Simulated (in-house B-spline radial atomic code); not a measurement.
# Ts²⁸⁺: excited configurations

Wanted: excitation energies of Ts²⁸⁺ as differences of total energies (ΔSCF).

Program: in-house B-spline radial atomic code version 1. Level of theory: Dirac-Hartree-Fock, average of configuration, Fermi nucleus, basis-set limit. These are calculated values, not measurements, unless marked.

## 1. What is computed

* element: tennessine (Z = 117)
* charge: +28
* electrons: 89
* configuration: [Xe] 4f14 5d10 5f8 6s2 6p1
* Hamiltonian: Dirac-Coulomb
* nucleus: Fermi, rms radius 6.129 fm

Outer shells as boxes (Hund's rule):

[Xe] 4f14 5d10 5f8 6s2 6p1
```
[Xe] core
4f [↑↓][↑↓][↑↓][↑↓][↑↓][↑↓][↑↓]
5d [↑↓][↑↓][↑↓][↑↓][↑↓]
5f [↑↓][↑ ][↑ ][↑ ][↑ ][↑ ][↑ ]
6s [↑↓]
6p [↑ ][  ][  ]
```

The boxes draw the filling by Hund's rule, which heavy ions in jj coupling don't follow; these runs average over all states of the configuration.

The configuration is taken from the isoelectronic series, and need not be the lowest at this charge.

The run's settings:

```ini
Z = 117
electrons = 89.0
configuration = [Xe] 4f14 5d10 5f8 6s2 6p1
hamiltonian = dirac
method = hf
spin_polarised = False
nucleus = fermi
rms_radius = 6.128898200322215
mass_number = 294
atomic_mass = 294.21084
speed_of_light = 137.035999084
```

The reference is known from an earlier run: -53176.347816 hartree in all. Up to eight levels, counted from the top:

```tsv
orbital	occupation	energy (eV)	<r> (bohr)
5p3/2	4	-1288.37	0.4937
5d3/2	4	-1095.10	0.5093
5d5/2	6	-1050.52	0.5299
6s1/2	2	-828.76	0.7428
5f5/2	3.42857	-819.71	0.5593
5f7/2	4.57143	-808.78	0.5690
6p1/2	0.333333	-776.24	0.7632
6p3/2	0.666667	-668.96	0.8819
```

## 2. Configuration [Xe] 4f13 5d10 5f8 6s2 6p1 7d1

The settings differ from step 1 so:

```diff
@@ -2,3 +2,3 @@
 electrons = 89.0
-configuration = [Xe] 4f14 5d10 5f8 6s2 6p1
+configuration = [Xe] 4f13 5d10 5f8 6s2 6p1 7d1
 hamiltonian = dirac
```

From the run's result record (rounded, not every field):

```text
{
  "status": "converged",
  "iterations": 9,
  "energy [hartree]": {"total": -53117.6434072, "kinetic": 80253.2862466, "nuclear": -148648.822206, "coulomb": 15974.3424106, "exact_exchange": -696.449858908},
  "breit [hartree]": {"gaunt": 105.7713, "retardation": -10.49046, "frequency_dependence": -3.083102},
  "qed [hartree]": {"uehling": -43.68172, "wichmann_kroll": 2.813468},
  "recoil [hartree]": 0.04425021,
  "orbitals [hartree, bohr; first row names the columns]": [
    ["name", "occ", "eps", "<r>"],
    ["1s1/2", 2.0, -8017.3667, 0.0089872],
    ["2s1/2", 2.0, -1699.0933, 0.036795],
    ["2p1/2", 2.0, -1661.2072, 0.028065],
    ["2p3/2", 4.0, -1145.5608, 0.042393],
    ["3s1/2", 2.0, -486.21596, 0.098334],
    ["3p1/2", 2.0, -466.76255, 0.09038],
    ["3p3/2", 4.0, -340.1736, 0.11578],
    ["3d3/2", 4.0, -308.99297, 0.098537],
    ["3d5/2", 6.0, -288.80494, 0.10524],
    ["4s1/2", 2.0, -164.53102, 0.2106],
    ["4p1/2", 2.0, -154.68562, 0.20555],
    ["4p3/2", 4.0, -117.39874, 0.2499],
    ["4d3/2", 4.0, -101.94066, 0.24059],
    ["4d5/2", 6.0, -96.181466, 0.25197],
    ["5s1/2", 2.0, -64.711351, 0.40941],
    ["5p1/2", 2.0, -59.998472, 0.41331],
    ["5p3/2", 4.0, -48.443866, 0.48965],
    ["4f5/2", 5.5714, -76.217708, 0.23038],
    ["4f7/2", 7.4286, -74.507688, 0.23559],
    ["5d3/2", 4.0, -41.30839, 0.50388],
    ["5d5/2", 6.0, -39.626298, 0.52415],
    ["5f5/2", 3.4286, -31.092262, 0.55025],
    ["5f7/2", 4.5714, -30.672816, 0.55972],
    ["6s1/2", 2.0, -31.122142, 0.73487],
    ["6p1/2", 0.33333, -29.17307, 0.75412],
    ["6p3/2", 0.66667, -25.109119, 0.87051],
    ["7d3/2", 0.4, -14.176973, 1.4631],
    ["7d5/2", 0.6, -13.879083, 1.4958]
  ],
  "sum_r [bohr^k]": {"-1": 1271.933, "1": 26.51708, "2": 14.29757},
  "energy_minus_base [hartree]": 58.7044092
}
```

Run time: 1.7 s. Hardware: 1 thread, shared host.

energy_minus_base is the energy less that of the reference run.

## 3. Configuration [Xe] 4f13 5d10 5f8 6s2 6p1 7f1

The settings differ from step 2 so:

```diff
@@ -2,3 +2,3 @@
 electrons = 89.0
-configuration = [Xe] 4f13 5d10 5f8 6s2 6p1 7d1
+configuration = [Xe] 4f13 5d10 5f8 6s2 6p1 7f1
 hamiltonian = dirac
```

Result record:

```text
{
  "status": "converged",
  "iterations": 9,
  "energy [hartree]": {"total": -53115.6004257, "kinetic": 80250.8798613, "nuclear": -148639.346572, "coulomb": 15969.2655394, "exact_exchange": -696.399253952},
  "breit [hartree]": {"gaunt": 105.7645, "retardation": -10.48938, "frequency_dependence": -3.08299},
  "qed [hartree]": {"uehling": -43.68183, "wichmann_kroll": 2.813475},
  "recoil [hartree]": 0.04424635,
  "orbitals [hartree, bohr; first row names the columns]": [
    ["name", "occ", "eps", "<r>"],
    ["1s1/2", 2.0, -8017.4483, 0.0089872],
    ["2s1/2", 2.0, -1699.1685, 0.036795],
    ["2p1/2", 2.0, -1661.2847, 0.028065],
    ["2p3/2", 4.0, -1145.6334, 0.042393],
    ["3s1/2", 2.0, -486.27378, 0.098334],
    ["3p1/2", 2.0, -466.82195, 0.090379],
    ["3p3/2", 4.0, -340.2302, 0.11578],
    ["3d3/2", 4.0, -309.0516, 0.098536],
    ["3d5/2", 6.0, -288.86248, 0.10523],
    ["4s1/2", 2.0, -164.58505, 0.2106],
    ["4p1/2", 2.0, -154.73945, 0.20555],
    ["4p3/2", 4.0, -117.45355, 0.2499],
    ["4d3/2", 4.0, -101.99457, 0.2406],
    ["4d5/2", 6.0, -96.2354, 0.25198],
    ["5s1/2", 2.0, -64.764712, 0.40942],
    ["5p1/2", 2.0, -60.051597, 0.41332],
    ["5p3/2", 4.0, -48.497414, 0.48964],
    ["4f5/2", 5.5714, -76.272557, 0.23038],
    ["4f7/2", 7.4286, -74.562577, 0.23559],
    ["5d3/2", 4.0, -41.361209, 0.50388],
    ["5d5/2", 6.0, -39.678888, 0.52415],
    ["5f5/2", 3.4286, -31.147398, 0.55012],
    ["5f7/2", 4.5714, -30.727892, 0.55958],
    ["6s1/2", 2.0, -31.170688, 0.73485],
    ["6p1/2", 0.33333, -29.220642, 0.75415],
    ["6p3/2", 0.66667, -25.156343, 0.87042],
    ["7f5/2", 0.42857, -12.003357, 1.631],
    ["7f7/2", 0.57143, -11.918828, 1.6438]
  ],
  "sum_r [bohr^k]": {"-1": 1271.852, "1": 26.67157, "2": 14.85932},
  "energy_minus_base [hartree]": 60.7473908
}
```

Run time: 1.6 s. Hardware: 1 thread, shared host.

## 4. Run with [Xe] 4f14 5d9 5f8 6s2 6p1 6d1

The settings differ from step 3 so:

```diff
@@ -2,3 +2,3 @@
 electrons = 89.0
-configuration = [Xe] 4f13 5d10 5f8 6s2 6p1 7f1
+configuration = [Xe] 4f14 5d9 5f8 6s2 6p1 6d1
 hamiltonian = dirac
```

Result record:

```text
{
  "status": "converged",
  "iterations": 9,
  "energy [hartree]": {"total": -53158.5201023, "kinetic": 80285.035762, "nuclear": -148831.134396, "coulomb": 16087.2740764, "exact_exchange": -699.69554496},
  "breit [hartree]": {"gaunt": 105.7693, "retardation": -10.48631, "frequency_dependence": -3.080545},
  "qed [hartree]": {"uehling": -43.67645, "wichmann_kroll": 2.813133},
  "recoil [hartree]": 0.04424751,
  "orbitals [hartree, bohr; first row names the columns]": [
    ["name", "occ", "eps", "<r>"],
    ["1s1/2", 2.0, -8015.7674, 0.0089871],
    ["2s1/2", 2.0, -1697.3883, 0.036794],
    ["2p1/2", 2.0, -1659.5341, 0.028064],
    ["2p3/2", 4.0, -1143.8295, 0.04239],
    ["3s1/2", 2.0, -484.36509, 0.09834],
    ["3p1/2", 2.0, -464.92403, 0.090383],
    ["3p3/2", 4.0, -338.35173, 0.11581],
    ["3d3/2", 4.0, -307.17286, 0.098566],
    ["3d5/2", 6.0, -286.98332, 0.10528],
    ["4s1/2", 2.0, -163.03236, 0.21097],
    ["4p1/2", 2.0, -153.17877, 0.20596],
    ["4p3/2", 4.0, -116.09876, 0.25061],
    ["4d3/2", 4.0, -100.62265, 0.24169],
    ["4d5/2", 6.0, -94.909953, 0.25322],
    ["5s1/2", 2.0, -63.896944, 0.41112],
    ["5p1/2", 2.0, -59.17327, 0.41519],
    ["5p3/2", 4.0, -47.757024, 0.49224],
    ["4f5/2", 6.0, -74.759815, 0.23182],
    ["4f7/2", 8.0, -73.068843, 0.23712],
    ["5d3/2", 3.6, -40.701419, 0.50696],
    ["5d5/2", 5.4, -39.050022, 0.52733],
    ["5f5/2", 3.4286, -30.512833, 0.55578],
    ["5f7/2", 4.5714, -30.104122, 0.56524],
    ["6s1/2", 2.0, -30.740502, 0.73965],
    ["6p1/2", 0.33333, -28.810181, 0.75975],
    ["6p3/2", 0.66667, -24.819088, 0.87692],
    ["6d3/2", 0.4, -21.711744, 0.93607],
    ["6d5/2", 0.6, -21.128087, 0.96392]
  ],
  "sum_r [bohr^k]": {"-1": 1273.491, "1": 25.84775, "2": 12.78187},
  "energy_minus_base [hartree]": 17.8277142
}
```

It took 1.8 s on 1 thread, shared host.

Radial density 4πr²n(r) and radial functions P(r) = rR(r):

```tsv
r (bohr)	4πr²n	5f7/2	6p3/2	6d5/2
0.00114	111.5	0.0000	0.0068	0.0001
0.00173	153.2	0.0000	0.0139	0.0002
0.00264	195.4	0.0000	0.0281	0.0005
0.00401	222.9	0.0000	0.0551	0.0017
0.00612	221.0	0.0001	0.1036	0.0053
0.00932	194.2	0.0006	0.1803	0.0156
0.0142	185.3	0.0027	0.2776	0.0434
0.0216	223.1	0.0114	0.3420	0.1092
0.0329	233.4	0.0439	0.2524	0.2357
0.0502	199.6	0.1471	-0.0927	0.3931
0.0764	241.8	0.3961	-0.4449	0.3905
0.116	196.3	0.7754	-0.1576	-0.0303
0.177	187.3	0.8948	0.5759	-0.5557
0.270	134.7	0.0976	0.0709	-0.0995
0.411	76.96	-1.2130	-0.8582	0.7936
0.627	46.94	-1.4156	0.4679	-0.1167
0.955	9.067	-0.5362	1.3186	-1.2876
1.45	0.4597	-0.0534	0.3698	-0.5600
2.21	0.001109	-0.0007	0.0128	-0.0338
3.37	1.330e-08	0.0000	0.0000	-0.0001
```

Clear maxima of the radial density (full grid of the record): 0.0050, 0.027, 0.076, 0.18 bohr.

## 5. Run with [Xe] 4f14 5d9 5f8 6s2 6p1 8s1

The settings differ from step 4 so:

```diff
@@ -2,3 +2,3 @@
 electrons = 89.0
-configuration = [Xe] 4f14 5d9 5f8 6s2 6p1 6d1
+configuration = [Xe] 4f14 5d9 5f8 6s2 6p1 8s1
 hamiltonian = dirac
```

Result record:

```text
{
  "status": "converged",
  "iterations": 9,
  "energy [hartree]": {"total": -53149.7162798, "kinetic": 80280.6234571, "nuclear": -148777.659147, "coulomb": 16046.6598071, "exact_exchange": -699.340396621},
  "breit [hartree]": {"gaunt": 105.7653, "retardation": -10.48508, "frequency_dependence": -3.080257},
  "qed [hartree]": {"uehling": -43.68367, "wichmann_kroll": 2.813549},
  "recoil [hartree]": 0.04424586,
  "orbitals [hartree, bohr; first row names the columns]": [
    ["name", "occ", "eps", "<r>"],
    ["1s1/2", 2.0, -8016.2703, 0.0089871],
    ["2s1/2", 2.0, -1697.9061, 0.036793],
    ["2p1/2", 2.0, -1660.0474, 0.028064],
    ["2p3/2", 4.0, -1144.3433, 0.04239],
    ["3s1/2", 2.0, -484.86391, 0.098337],
    ["3p1/2", 2.0, -465.42205, 0.090381],
    ["3p3/2", 4.0, -338.843, 0.11581],
    ["3d3/2", 4.0, -307.66806, 0.098563],
    ["3d5/2", 6.0, -287.47654, 0.10527],
    ["4s1/2", 2.0, -163.50649, 0.21095],
    ["4p1/2", 2.0, -153.6496, 0.20594],
    ["4p3/2", 4.0, -116.56352, 0.25058],
    ["4d3/2", 4.0, -101.08582, 0.24167],
    ["4d5/2", 6.0, -95.371289, 0.25319],
    ["5s1/2", 2.0, -64.333439, 0.41094],
    ["5p1/2", 2.0, -59.603111, 0.41506],
    ["5p3/2", 4.0, -48.176103, 0.49196],
    ["4f5/2", 6.0, -75.22669, 0.23176],
    ["4f7/2", 8.0, -73.534843, 0.23706],
    ["5d3/2", 3.6, -41.1134, 0.50655],
    ["5d5/2", 5.4, -39.458496, 0.52683],
    ["5f5/2", 3.4286, -30.919014, 0.55458],
    ["5f7/2", 4.5714, -30.508691, 0.564],
    ["6s1/2", 2.0, -31.093759, 0.73708],
    ["6p1/2", 0.33333, -29.140643, 0.75691],
    ["6p3/2", 0.66667, -25.104003, 0.87315],
    ["8s1/2", 1.0, -12.549684, 1.7533]
  ],
  "sum_r [bohr^k]": {"-1": 1273.034, "1": 26.62261, "2": 15.14092},
  "energy_minus_base [hartree]": 26.6315366
}
```

Run time: 1.7 s. Hardware: 1 thread, shared host.

## 6. [Xe] 4f14 5d10 5f7 6s2 6p1 8s1

The settings differ from step 5 so:

```diff
@@ -2,3 +2,3 @@
 electrons = 89.0
-configuration = [Xe] 4f14 5d9 5f8 6s2 6p1 8s1
+configuration = [Xe] 4f14 5d10 5f7 6s2 6p1 8s1
 hamiltonian = dirac
```

Result record:

```text
{
  "status": "converged",
  "iterations": 9,
  "energy [hartree]": {"total": -53159.0640941, "kinetic": 80291.5080986, "nuclear": -148805.637753, "coulomb": 16055.9103486, "exact_exchange": -700.844788243},
  "breit [hartree]": {"gaunt": 105.8043, "retardation": -10.49109, "frequency_dependence": -3.080792},
  "qed [hartree]": {"uehling": -43.68267, "wichmann_kroll": 2.813486},
  "recoil [hartree]": 0.04424438,
  "orbitals [hartree, bohr; first row names the columns]": [
    ["name", "occ", "eps", "<r>"],
    ["1s1/2", 2.0, -8016.0243, 0.0089871],
    ["2s1/2", 2.0, -1697.6925, 0.036794],
    ["2p1/2", 2.0, -1659.8217, 0.028064],
    ["2p3/2", 4.0, -1144.1435, 0.042392],
    ["3s1/2", 2.0, -484.75027, 0.098342],
    ["3p1/2", 2.0, -465.29908, 0.090387],
    ["3p3/2", 4.0, -338.73772, 0.11581],
    ["3d3/2", 4.0, -307.55043, 0.098567],
    ["3d5/2", 6.0, -287.36528, 0.10528],
    ["4s1/2", 2.0, -163.42437, 0.21095],
    ["4p1/2", 2.0, -153.56916, 0.20594],
    ["4p3/2", 4.0, -116.48009, 0.25059],
    ["4d3/2", 4.0, -101.00973, 0.24141],
    ["4d5/2", 6.0, -95.295623, 0.25289],
    ["5s1/2", 2.0, -64.298509, 0.41116],
    ["5p1/2", 2.0, -59.583268, 0.41532],
    ["5p3/2", 4.0, -48.174885, 0.49216],
    ["4f5/2", 6.0, -75.13825, 0.2318],
    ["4f7/2", 8.0, -73.446523, 0.2371],
    ["5d3/2", 4.0, -41.038371, 0.5071],
    ["5d5/2", 6.0, -39.383379, 0.52748],
    ["5f5/2", 3.0, -30.910108, 0.5549],
    ["5f7/2", 4.0, -30.501111, 0.56436],
    ["6s1/2", 2.0, -31.07552, 0.73734],
    ["6p1/2", 0.33333, -29.122464, 0.75721],
    ["6p3/2", 0.66667, -25.089865, 0.8736],
    ["8s1/2", 1.0, -12.545801, 1.7538]
  ],
  "sum_r [bohr^k]": {"-1": 1273.273, "1": 26.591, "2": 15.10045},
  "energy_minus_base [hartree]": 17.2837224
}
```

Wall time 2.1 s (1 thread, shared host).

## 7. Energies above the reference

| net move | configuration | energy above the reference (eV) | largest <r> (bohr) |
| --- | --- | --- | --- |
| 5f → 8s | [Xe] 4f14 5d10 5f7 6s2 6p1 8s1 | 470.31 | 1.75 |
| 5d → 6d | [Xe] 4f14 5d9 5f8 6s2 6p1 6d1 | 485.12 | 0.964 |
| 5d → 8s | [Xe] 4f14 5d9 5f8 6s2 6p1 8s1 | 724.68 | 1.75 |
| 4f → 7d | [Xe] 4f13 5d10 5f8 6s2 6p1 7d1 | 1597.43 | 1.50 |
| 4f → 7f | [Xe] 4f13 5d10 5f8 6s2 6p1 7f1 | 1653.02 | 1.64 |

Quantum defects of the promoted electron, δ = n − ζ/√(−2ε) with ζ = 29 and ε its orbital energy in hartree:

| promotion | δ |
| --- | --- |
| 5f → 8s | 2.211 |
| 5d → 8s | 2.211 |
| 4f → 7d | 1.519 |
| 4f → 7f | 1.069 |

**Reading.** At the bottom stands 5f → 8s (470.31 eV), at the top 4f → 7f (1653.02 eV). Koopmans' estimate of the ionisation threshold is 668.96 eV; 3 configurations exceed it by over 2 % and could autoionise. Two partly filled shells share a symmetry and can mix in the average, which may lower the energy, for: 5d → 6d; 4f → 7d; 4f → 7f. These are averages over configurations, without correlation, not spectroscopic levels.
